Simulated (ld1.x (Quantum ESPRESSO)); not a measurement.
**Selenium: generating and testing a TM potential**

Task: generate the file, and judge it by its errors in other configurations, its logarithmic derivatives, its ghosts and its cutoff.

Program: ld1.x (Quantum ESPRESSO) 7.5. Reference atom: PBEsol, scalar-relativistic, spherical and spin-unpolarised. All values are calculated.

## Step 1: The design

Typed settings, in words:

- element: selenium (Se, Z = 34)
- type: norm-conserving Troullier–Martins (Kleinman–Bylander form)
- frozen core: [Ar]
- valence charge: 16
- reference configuration: 3d10 4s2 4p4
- partial waves: 4s (bound): rc 1.60 bohr; 4p (bound): rc 1.85 bohr; 3d (bound): rc 0.95 bohr; 4f channel at 0.45 Ry: rc 1.85 bohr
- local potential: the f channel
- core correction: not asked for

The nodes and maxima of the atom's own shells, from an earlier all-electron run, set the scale for the radii.

All-electron outer shells of the reference configuration (PBEsol, scalar-relativistic, ld1.x):

```
shell  level (eV)  outermost node (bohr)  outermost maximum (bohr)
   3s     -213.09                   0.24                      0.50
   3p     -152.76                   0.21                      0.50
   3d      -53.12                      –                      0.45
   4s      -17.29                   0.70                      1.51
   4p       -6.51                   0.74                      1.80
```

## Step 2: Generation

Input file Se.in:

```
 &input
   title='Se', zed=34., rel=1, dft='PBESOL', iswitch=3,
   config='[Ar] 3d10 4s2 4p4 4f-2',
   nld=4, rlderiv=2.00, eminld=-6.0, emaxld=5.0, deld=0.02
 /
 &inputp
   pseudotype=2, tm=.true., lloc=3,
   nlcc=.false.,
   file_pseudopw='Se.UPF', file_wfcaegen='ae.wfc', file_wfcncgen='nc.wfc', file_beta='beta', file_chi='chi'
 /
4
4S  1  0   2.00   0.00  1.60  1.60  0.0
4P  2  1   4.00   0.00  1.85  1.85  0.0
3D  3  2  10.00   0.00  0.95  0.95  0.0
4F  4  3  -2.00   0.45  1.85  1.85  0.0
 &test
   configts(1)='3d10 4s2 4p4'
 /
```

Command:

```
$ ld1.x < Se.in > Se.out
```

What the program wrote to Se.out (without the banner and most projector matrices):

```text
     Program LD1 v.7.5
     --------------------------- All-electron run ----------------------------

     Se
     scalar relativistic calculation

     atomic number is 34.00
     dft =PBESOL   lsd =0 sic =0 latt =0  beta=0.20 tr2=1.0E-14
     Exchange-correlation= PBESOL
                           (   1   4  10   8   0   0   0)
     mesh =1211 r(mesh) =  99.34906 a.u. xmin = -7.00 dx = 0.01250
     1 Ry =  13.60569312 eV, c = 137.03599908

     n l     nl                  e(Ry)          e(Ha)          e(eV)
     1 0     1S 1( 2.00)      -918.3905      -459.1953    -12495.3394
     2 0     2S 1( 2.00)      -118.0358       -59.0179     -1605.9587
     2 1     2P 1( 6.00)      -103.8487       -51.9243     -1412.9329
     3 0     3S 1( 2.00)       -15.6618        -7.8309      -213.0903
     3 1     3P 1( 6.00)       -11.2273        -5.6137      -152.7552
     3 2     3D 1(10.00)        -3.9042        -1.9521       -53.1197
     4 0     4S 1( 2.00)        -1.2709        -0.6355       -17.2916
     4 1     4P 1( 4.00)        -0.4785        -0.2392        -6.5101

     final scf error:  7.0E-15 reached in  37 iterations

     Etot =   -4856.606378 Ry,   -2428.303189 Ha,  -66077.495998 eV

     Ekin =    4955.356302 Ry,    2477.678151 Ha,   67421.057163 eV
     Encl =  -11711.959396 Ry,   -5855.979698 Ha, -159349.325415 eV
     Eh   =    2072.227662 Ry,    1036.113831 Ha,   28194.093646 eV
     Exc  =    -172.230946 Ry,     -86.115473 Ha,   -2343.321391 eV

     normalization and overlap integrals

     s(1S/1S) =  1.000000  <r> =   0.0441  <r2> =    0.0026  r(max) =   0.0287
     s(2S/2S) =  1.000000  <r> =   0.1961  <r2> =    0.0453  r(max) =   0.1651
     s(2P/2P) =  1.000000  <r> =   0.1712  <r2> =    0.0359  r(max) =   0.1318
     s(3S/3S) =  1.000000  <r> =   0.5745  <r2> =    0.3801  r(max) =   0.5021
     s(3P/3P) =  1.000000  <r> =   0.5899  <r2> =    0.4084  r(max) =   0.5021
     s(3D/3D) =  1.000000  <r> =   0.6308  <r2> =    0.4982  r(max) =   0.4544
     s(4S/4S) =  1.000000  <r> =   1.7946  <r2> =    3.7050  r(max) =   1.5085
     s(4P/4P) =  1.000000  <r> =   2.2971  <r2> =    6.2421  r(max) =   1.7970

     ------------------------ End of All-electron run ------------------------

     --------------------- Generating NC pseudopotential ---------------------

      Generating local pot.: lloc=3, matching radius rcloc =   1.8500

      Wfc   4S  rcut= 1.606  Using Troullier-Martins method

      Wfc   4P  rcut= 1.866  Using Troullier-Martins method

      Wfc   3D  rcut= 0.950  Using Troullier-Martins method

     ------------------- End of pseudopotential generation -------------------

     [... the all-electron block is printed once more ...]


     Computing logarithmic derivative in   1.99852
     Message from routine run_pseudo:
     Warning: convergence not achieved
     Computing logarithmic derivative in   1.99852
     Computing the partial wave expansion
     R is outside the sphere for l=    0 j= 0.00
     R is outside the sphere for l=    1 j= 0.00
     R is outside the sphere for l=    2 j= 0.00
       no projector for channel:   3

     ---------------------- Testing the pseudopotential ----------------------

     Se
     scalar relativistic calculation

     atomic number is 34.00   valence charge is 16.00
     dft =PBESOL   lsd =0 sic =0 latt =0  beta=0.20 tr2=1.0E-14
     mesh =1211 r(mesh) =  99.34906 xmin = -7.00 dx = 0.01250

     n l     nl             e AE (Ry)        e PS (Ry)    De AE-PS (Ry)
     3 2     3D   1(10.00)       -3.90422       -3.90427        0.00004
     1 0     4S   1( 2.00)       -1.27091       -1.27092        0.00001
     2 1     4P   1( 4.00)       -0.47848       -0.47849        0.00000

     eps = 1.6E-12  iter =201

     Etot =   -4856.606378 Ry,   -2428.303189 Ha,  -66077.495998 eV
     Etotps =  -256.945234 Ry,    -128.472617 Ha,   -3495.918001 eV

     Ekin =     318.106772 Ry,     159.053386 Ha,    4328.063124 eV
     Encl =    -541.979481 Ry,    -270.989740 Ha,   -7374.006497 eV
     Ehrt =     221.947649 Ry,     110.973825 Ha,    3019.751606 eV
     Ecxc =     -27.574798 Ry,     -13.787399 Ha,    -375.174243 eV
     Epseu=    -227.445376 Ry,    -113.722688 Ha,   -3094.551992 eV

     ---------------------- End of pseudopotential test ----------------------
```

Wall time 3.2 s (1 thread of Neoverse-V2, shared host). This counts the later configuration tests of the new file too.

Partial waves on a coarse radial grid (AE all-electron, PS pseudo):

| r (bohr) | 3d AE | 3d PS |
| --- | --- | --- |
| 0.093 | 0.1859 | 0.0478 |
| 0.185 | 0.6339 | 0.3141 |
| 0.278 | 1.0098 | 0.7811 |
| 0.370 | 1.2042 | 1.1966 |
| 0.463 | 1.2498 | 1.3712 |
| 0.555 | 1.2008 | 1.3155 |
| 0.648 | 1.1018 | 1.1578 |
| 0.740 | 0.9838 | 0.9982 |
| 0.833 | 0.8609 | 0.8621 |
| 0.925 | 0.7449 | 0.7449 |
| 1.018 | 0.6376 | 0.6376 |
| 1.110 | 0.5432 | 0.5432 |
| 1.203 | 0.4597 | 0.4597 |
| 1.295 | 0.3885 | 0.3885 |
| 1.388 | 0.3268 | 0.3268 |
| 1.480 | 0.2749 | 0.2749 |
| 1.573 | 0.2303 | 0.2303 |
| 1.665 | 0.1931 | 0.1931 |
| 1.758 | 0.1614 | 0.1614 |
| 1.850 | 0.1350 | 0.1350 |
| 1.943 | 0.1126 | 0.1126 |
| 2.035 | 0.0940 | 0.0940 |
| 2.128 | 0.0783 | 0.0783 |
| 2.220 | 0.0653 | 0.0653 |
| 2.313 | 0.0544 | 0.0544 |
| 2.405 | 0.0453 | 0.0453 |

[end of part 1 of 2]
